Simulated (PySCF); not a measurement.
# C3H10O2SSi: NMR shifts, electronic excitations and K edges in gas and solvents, part 2 of 2

PySCF 2.14.0. Atoms count from 0. The steps go on from the part before.

## Step 5: Ultraviolet spectrum: B3LYP/def2-SVPD

The job: settings as JSON, then the geometry in Å.

```
{"job": {"kind": "uv", "xc": "B3LYP", "basis": "def2-SVPD", "dynamic": true, "nstates": 6, "ntriplets": 0}, "charge": 0, "multiplicity": 1}
C     -0.337557     2.497551     0.540797
O     -0.326427     1.537312    -0.483697
Si     0.211053    -0.008084    -0.311542
O      1.792352     0.037684     0.159210
C      2.616389    -1.064163     0.428640
S     -0.844917    -1.072625     1.213557
C     -2.414685    -1.323782     0.318789
H      0.682844     2.844629     0.774638
H     -0.789093     2.097548     1.466300
H     -0.932215     3.360502     0.206283
H     -0.009268    -0.648086    -1.634759
H      2.110487    -1.816235     1.059546
H      2.943585    -1.560082    -0.502461
H      3.513183    -0.712883     0.960636
H     -2.866245    -0.364753     0.030224
H     -3.095241    -1.842932     1.006248
H     -2.270136    -1.948285    -0.574187
```

With the program's defaults for keys left out, this is: TDDFT B3LYP/def2-SVPD, vertical, gas phase, core orbitals frozen in the response.

Output:

```text
coarse grid: 14880 points
cycle   1  E = -957.9196463108  dE =  5.944e-01  |g| = 9.029e-01  |ddm| = 5.844e+00
cycle   2  E = -957.5755495138  dE =  3.441e-01  |g| = 1.608e+00  |ddm| = 2.612e+00
cycle   3  E = -958.0739946439  dE = -4.984e-01  |g| = 1.148e-01  |ddm| = 1.581e+00
cycle   4  E = -958.0766285766  dE = -2.634e-03  |g| = 5.294e-02  |ddm| = 2.693e-01
cycle   5  E = -958.0774258709  dE = -7.973e-04  |g| = 1.030e-02  |ddm| = 1.096e-01
cycle   6  E = -958.0774545148  dE = -2.864e-05  |g| = 3.351e-03  |ddm| = 2.295e-02
cycle   7  E = -958.0774577682  dE = -3.253e-06  |g| = 6.886e-04  |ddm| = 6.236e-03
final grid: 133432 points
cycle   8  E = -958.2069142149  dE = -3.330e-05  |g| = 5.540e-03  |ddm| = 8.879e-02
cycle   9  E = -958.2069091289  dE =  5.086e-06  |g| = 7.562e-03  |ddm| = 1.537e-02
cycle  10  E = -958.2069210507  dE = -1.192e-05  |g| = 9.842e-04  |ddm| = 8.110e-03
cycle  11  E = -958.2069212597  dE = -2.090e-07  |g| = 1.401e-04  |ddm| = 1.218e-03
cycle  12  E = -958.2069212634  dE = -3.736e-09  |g| = 5.240e-05  |ddm| = 3.003e-04
cycle  13  E = -958.2069212642  dE = -7.346e-10  |g| = 1.911e-05  |ddm| = 1.321e-04
converged SCF energy = -958.2069212642

Static polarisability (au): isotropic 92.276, principal 82.700 92.042 102.087

Singlet excitations
state   eV       nm        f      main configurations
  1   5.5599    223.0   0.00076   H->L 0.97
  2   6.2562    198.2   0.04378   H->L+1 0.95
  3   6.6193    187.3   0.00496   H->L+2 0.34, H-1->L 0.30, H->L+3 0.24
  4   6.6933    185.2   0.00820   H->L+3 0.71, H-1->L 0.14, H->L+2 0.10
  5   6.8459    181.1   0.03518   H->L+2 0.48, H-1->L 0.46
  6   6.9702    177.9   0.02672   H->L+4 0.79
```

Wall time 46 s (1 thread of Intel Xeon Platinum 8488C, shared host); peak memory 1.1 GiB.

The orbitals next to the gap, with their largest atomic shares:

```csv
orbital,eV,atoms
HOMO−3,-8.63,"O1 37 %, O3 18 %, C0 10 %"
HOMO−2,-8.15,"O1 34 %, O3 26 %, C0 10 %"
HOMO−1,-7.78,"S5 33 %, O3 19 %, O1 13 %"
HOMO,-6.80,"S5 71 %, C6 11 %, Si2 7 %"
LUMO,-0.09,"S5 39 %, C6 15 %, Si2 11 %"
LUMO+1,0.33,"S5 23 %, Si2 13 %, C4 11 %"
LUMO+2,0.69,"S5 16 %, Si2 14 %, O1 12 %"
```

With each of the 6 states as a Gaussian band of 0.4 eV half-width at 1/e, the curve within the window shown has maxima at 183 nm (ε 3,100) L/(mol cm). Beyond the last state computed it falls off for lack of states. The curve at chosen wavelengths:

```tsv
nm	ε (L/mol/cm)
171	1137
174	1852
177	2519
180	2945
184	3041
187	2885
190	2688
193	2517
196	2352
199	2140
203	1738
206	1375
209	1014
212	699
215	456
218	285
222	148
225	92
228	59
231	39
234	27
237	19
241	12
244	8
247	5
250	4
```

Ground-state properties from the same run:

```csv
property,computed
dipole moment (D),0.76
polarisability (Å³),13.67
HOMO–LUMO gap (eV),6.71
−ε(HOMO) (eV),6.80
C6 with itself (au),3427
```

## Step 6: Excited states and response: B3LYP/def2-SVPD in dimethylsulfoxide

Same as in step 5 but for these lines:

```diff
@@ -1,2 +1,2 @@
-{"job": {"kind": "uv", "xc": "B3LYP", "basis": "def2-SVPD", "dynamic": true, "nstates": 6, "ntriplets": 0}, "charge": 0, "multiplicity": 1}
+{"job": {"kind": "uv", "xc": "B3LYP", "basis": "def2-SVPD", "solvent": "dimethylsulfoxide", "nstates": 6, "ntriplets": 0}, "charge": 0, "multiplicity": 1}
 C     -0.337557     2.497551     0.540797
```

Method: TDDFT B3LYP/def2-SVPD, vertical, IEF-PCM dimethylsulfoxide (non-equilibrium linear response), core orbitals frozen in the response.

Output:

```text
coarse grid: 14880 points
cycle   1  E = -957.9327332802  dE =  5.819e-01  |g| = 8.906e-01  |ddm| = 5.845e+00
cycle   2  E = -957.6351861309  dE =  2.975e-01  |g| = 1.530e+00  |ddm| = 2.596e+00
cycle   3  E = -958.0816067073  dE = -4.464e-01  |g| = 1.037e-01  |ddm| = 1.543e+00
cycle   4  E = -958.0837556747  dE = -2.149e-03  |g| = 4.295e-02  |ddm| = 2.331e-01
cycle   5  E = -958.0842632450  dE = -5.076e-04  |g| = 8.252e-03  |ddm| = 8.972e-02
cycle   6  E = -958.0842798329  dE = -1.659e-05  |g| = 2.832e-03  |ddm| = 1.676e-02
cycle   7  E = -958.0842820223  dE = -2.189e-06  |g| = 4.518e-04  |ddm| = 4.509e-03
final grid: 133432 points
cycle   8  E = -958.2136892568  dE = -3.347e-05  |g| = 5.582e-03  |ddm| = 8.813e-02
cycle   9  E = -958.2136842290  dE =  5.028e-06  |g| = 7.550e-03  |ddm| = 1.559e-02
cycle  10  E = -958.2136962057  dE = -1.198e-05  |g| = 9.089e-04  |ddm| = 8.064e-03
cycle  11  E = -958.2136963778  dE = -1.721e-07  |g| = 1.370e-04  |ddm| = 1.128e-03
cycle  12  E = -958.2136963814  dE = -3.535e-09  |g| = 5.447e-05  |ddm| = 3.116e-04
cycle  13  E = -958.2136963821  dE = -7.833e-10  |g| = 1.600e-05  |ddm| = 1.282e-04
converged SCF energy = -958.2136963821

Static polarisability (au): isotropic 124.026, principal 118.157 121.712 132.209

Singlet excitations
state   eV       nm        f      main configurations
  1   5.6638    218.9   0.00183   H->L 0.97
  2   6.2839    197.3   0.06849   H->L+1 0.94
  3   6.6803    185.6   0.01646   H->L+2 0.48, H-1->L 0.29, H->L+3 0.14
  4   6.7670    183.2   0.00603   H->L+3 0.68, H->L+2 0.26
  5   6.9022    179.6   0.05692   H-1->L 0.65, H->L+2 0.18, H->L+3 0.10
  6   7.0930    174.8   0.03620   H->L+4 0.82, H->L+5 0.10
```

It took 40 s on 1 thread of Intel Xeon Platinum 8488C, shared host; peak memory 1.1 GiB.

This run: HOMO -6.86 eV, LUMO -0.02 eV; lowest singlet 5.66 eV.

## Step 7: TDDFT and polarisability: B3LYP/def2-SVPD in tetrahydrofuran

Same as in step 6 but for these lines:

```diff
@@ -1,2 +1,2 @@
-{"job": {"kind": "uv", "xc": "B3LYP", "basis": "def2-SVPD", "solvent": "dimethylsulfoxide", "nstates": 6, "ntriplets": 0}, "charge": 0, "multiplicity": 1}
+{"job": {"kind": "uv", "xc": "B3LYP", "basis": "def2-SVPD", "solvent": "tetrahydrofuran", "nstates": 6, "ntriplets": 0}, "charge": 0, "multiplicity": 1}
 C     -0.337557     2.497551     0.540797
```

Method: TDDFT B3LYP/def2-SVPD, vertical, IEF-PCM tetrahydrofuran (non-equilibrium linear response), core orbitals frozen in the response.

Output:

```text
coarse grid: 14880 points
cycle   1  E = -957.9305889456  dE =  5.839e-01  |g| = 8.925e-01  |ddm| = 5.845e+00
cycle   2  E = -957.6262318068  dE =  3.044e-01  |g| = 1.541e+00  |ddm| = 2.596e+00
cycle   3  E = -958.0802988361  dE = -4.541e-01  |g| = 1.051e-01  |ddm| = 1.545e+00
cycle   4  E = -958.0825033626  dE = -2.205e-03  |g| = 4.421e-02  |ddm| = 2.378e-01
cycle   5  E = -958.0830433752  dE = -5.400e-04  |g| = 8.523e-03  |ddm| = 9.203e-02
cycle   6  E = -958.0830613341  dE = -1.796e-05  |g| = 2.913e-03  |ddm| = 1.762e-02
cycle   7  E = -958.0830636683  dE = -2.334e-06  |g| = 4.863e-04  |ddm| = 4.720e-03
final grid: 133432 points
cycle   8  E = -958.2124793124  dE = -3.344e-05  |g| = 5.575e-03  |ddm| = 8.821e-02
cycle   9  E = -958.2124742481  dE =  5.064e-06  |g| = 7.557e-03  |ddm| = 1.554e-02
cycle  10  E = -958.2124862374  dE = -1.199e-05  |g| = 9.167e-04  |ddm| = 8.070e-03
cycle  11  E = -958.2124864135  dE = -1.761e-07  |g| = 1.374e-04  |ddm| = 1.135e-03
cycle  12  E = -958.2124864171  dE = -3.541e-09  |g| = 5.435e-05  |ddm| = 3.081e-04
cycle  13  E = -958.2124864179  dE = -7.792e-10  |g| = 1.657e-05  |ddm| = 1.279e-04
converged SCF energy = -958.2124864179

Static polarisability (au): isotropic 117.081, principal 109.753 115.200 126.289

Singlet excitations
state   eV       nm        f      main configurations
  1   5.6461    219.6   0.00165   H->L 0.97
  2   6.2824    197.4   0.06493   H->L+1 0.94
  3   6.6731    185.8   0.01293   H->L+2 0.41, H-1->L 0.32, H->L+3 0.19
  4   6.7519    183.6   0.00687   H->L+3 0.67, H->L+2 0.28
  5   6.8927    179.9   0.05568   H-1->L 0.63, H->L+2 0.23
  6   7.0708    175.3   0.03401   H->L+4 0.81, H->L+5 0.10
```

It took 38 s on 1 thread of Intel Xeon Platinum 8488C, shared host; peak memory 1.1 GiB.

This run: HOMO -6.84 eV, LUMO -0.02 eV; lowest singlet 5.65 eV.

## Step 8: K-edge absorption: BHandHLYP/def2-SVPD+aug-pcX-1+pcseg-1

Same as in step 7 but for these lines:

```diff
@@ -1,2 +1,2 @@
-{"job": {"kind": "uv", "xc": "B3LYP", "basis": "def2-SVPD", "solvent": "tetrahydrofuran", "nstates": 6, "ntriplets": 0}, "charge": 0, "multiplicity": 1}
+{"job": {"kind": "xas", "xc": "BHandHLYP", "basis": {"default": "aug-pcX-1", "H": "pcseg-1", "Si": "def2-SVPD", "S": "def2-SVPD"}}, "charge": 0, "multiplicity": 1}
 C     -0.337557     2.497551     0.540797
```

Level: core-valence-separated TDA BHandHLYP/aug-pcX-1 H:pcseg-1 Si:def2-SVPD S:def2-SVPD, K edges, non-relativistic, gas phase.

Output:

```text
coarse grid: 14880 points
cycle   1  E = -957.9551264190  dE =  6.722e-01  |g| = 8.094e-01  |ddm| = 4.316e+00
cycle   2  E = -957.9147743248  dE =  4.035e-02  |g| = 9.720e-01  |ddm| = 1.538e+00
cycle   3  E = -958.0754520892  dE = -1.607e-01  |g| = 6.293e-02  |ddm| = 7.794e-01
cycle   4  E = -958.0761958851  dE = -7.438e-04  |g| = 2.574e-02  |ddm| = 1.226e-01
cycle   5  E = -958.0763904407  dE = -1.946e-04  |g| = 4.620e-03  |ddm| = 5.051e-02
cycle   6  E = -958.0763965627  dE = -6.122e-06  |g| = 9.276e-04  |ddm| = 7.943e-03
final grid: 133432 points
cycle   7  E = -958.1603139323  dE = -7.111e-05  |g| = 3.127e-03  |ddm| = 2.642e-02
cycle   8  E = -958.1603143488  dE = -4.165e-07  |g| = 2.427e-03  |ddm| = 4.159e-03
cycle   9  E = -958.1603155217  dE = -1.173e-06  |g| = 4.558e-04  |ddm| = 1.972e-03
cycle  10  E = -958.1603155515  dE = -2.977e-08  |g| = 2.256e-04  |ddm| = 5.283e-04
cycle  11  E = -958.1603155612  dE = -9.674e-09  |g| = 2.061e-05  |ddm| = 1.736e-04
cycle  12  E = -958.1603155613  dE = -1.194e-10  |g| = 1.044e-05  |ddm| = 4.937e-05
converged SCF energy = -958.1603155613

C K edge
   eV          f      from atoms
  285.130   0.04526   C6
  286.361   0.01746   C6
  286.774   0.03043   C4
  286.807   0.03327   C0
  286.991   0.02971   C6
  287.089   0.03246   C6
  287.091   0.00437   C0
  287.203   0.00625   C4
  287.614   0.02778   C0
  287.656   0.03620   C4
  287.752   0.03663   C0
  287.796   0.03726   C4
  287.880   0.00405   C6
  288.061   0.00125   C6
  288.262   0.00990   C0
  288.439   0.00196   C6

O K edge
   eV          f      from atoms
  533.077   0.00712   O3
  533.183   0.00722   O1
  533.520   0.01149   O1
  533.879   0.01278   O3
  533.954   0.00847   O1
  534.112   0.01170   O3
  534.368   0.01195   O1 O3
  534.368   0.01255   O3 O1
  534.549   0.00168   O3
  534.786   0.01077   O1
  534.921   0.01244   O3
  534.975   0.00447   O1
```

Wall time 31 s (1 thread of Intel Xeon Platinum 8488C, shared host); peak memory 1.2 GiB.

## Step 9: Side by side: NMR shifts

Shifts (ppm) of some atoms, chosen among heavy atoms and hydrogens apart, means over like atoms, with basis size and wall time:

```csv
run,C0,C6,H7,H14,O1,Si2,S5,functions,time
PBE0/pcSseg-1 in dimethylsulfoxide,52.2,10.9,3.70,1.96,43.0,-12.6,-204,183,29 s
PBE0/pcSseg-1 in tetrahydrofuran,52.0,10.8,3.69,1.92,42.1,-12.8,-202,183,26 s
```

The continuum's effect on the ground state:

```csv
solvent,ε,polarisation energy (Eh),μ (D)
tetrahydrofuran,7.43,-0.0071,0.90
dimethylsulfoxide,46.83,-0.0088,0.97
```

## Step 10: Run by run: electronic excitations

Excitations and ground-state properties, with basis size and wall time:

```csv
run,lowest singlet (eV),brightest (eV),f,gap (eV),α (Å³),μ (D),functions,time
B3LYP/def2-SVPD,5.56,6.26,0.044,6.71,13.67,0.76,237,46 s
B3LYP/def2-SVPD in dimethylsulfoxide,5.66,6.28,0.068,6.84,18.38,1.12,237,40 s
B3LYP/def2-SVPD in tetrahydrofuran,5.65,6.28,0.065,6.82,17.35,1.03,237,38 s
```

The continuum's effect on the ground state:

```csv
solvent,ε,polarisation energy (Eh),μ (D)
tetrahydrofuran,7.43,-0.0062,1.03
dimethylsulfoxide,46.83,-0.0078,1.12
```

## Step 11: Results

What follows sums up all 2 parts.

| quantity | value |
| --- | --- |
| point group | C1 |
| rotational constants (main isotopes) | 1.87, 1.51, 0.98 GHz |
| 13C shifts against TMS (PBE0/pcSseg-1, dimethylsulfoxide, means over atoms taken as alike) | 52.2, 10.9 ppm |
| 1H shifts against TMS (PBE0/pcSseg-1, dimethylsulfoxide, means over atoms taken as alike) | 4.99, 3.70, 1.96 ppm |
| 17O shifts against H2O (PBE0/pcSseg-1, dimethylsulfoxide, means over atoms taken as alike) | 43.0 ppm |
| 29Si shifts against TMS (PBE0/pcSseg-1, dimethylsulfoxide) | -12.6 ppm |
| 33S shifts against CS2 (PBE0/pcSseg-1, dimethylsulfoxide) | -204 ppm |
| lowest singlet (B3LYP/def2-SVPD) | 5.56 eV (223 nm), f = 0.001 |
| brightest single state of those computed | state 2, 6.26 eV, f = 0.044 |
| C K edge | first line 285.13 eV, strongest 285.13 eV (f = 0.045) |
| O K edge | first line 533.08 eV, strongest 533.88 eV (f = 0.013) |
| range of the shift of S5 | -204 to -202 ppm |
| range of the lowest singlet | 5.56 to 5.66 eV |

The optimisation took 10 steps and gained 0.221 eV; among the close pairs (by a distance rule), Si2–H10 changed most, from 1.433 to 1.486 Å. No frequency check was run at this level, so the end point may be a saddle. C0, C4 (mean) (methyl carbon bonded to O) lies farthest downfield among carbon, at 52.2 ppm; pulled downfield by the heteroatom. At PBE0/pcSseg-1: The widest tensor belongs to S5: span 193 ppm, with a paramagnetic part of -363 ppm. The lowest singlet, at 5.56 eV, is HOMO→LUMO 0.97 and is dark; of the 6 states computed, the strongest absorption comes from state 2 at 6.26 eV. At the O edge the strongest single line lifts a 1s electron of O3 into several orbitals, led by LUMO+1 (weight 0.49), 0.8 eV above the first line. Absolute edge energies from this method are off by several eV; spacings are better. Across the 2 runs the shift of S5 moves most, between -204 (PBE0/pcSseg-1 in dimethylsulfoxide) and -202 ppm (PBE0/pcSseg-1 in tetrahydrofuran). The continuum holds electrostatics alone: no hydrogen bonds to the solvent, and the gas-phase geometry is kept. The lowest singlet runs from 5.56 eV (B3LYP/def2-SVPD) to 5.66 eV (B3LYP/def2-SVPD in dimethylsulfoxide), while the orbital gap spans 6.71 to 6.84 eV. The lowest state need not be the same one in every run.
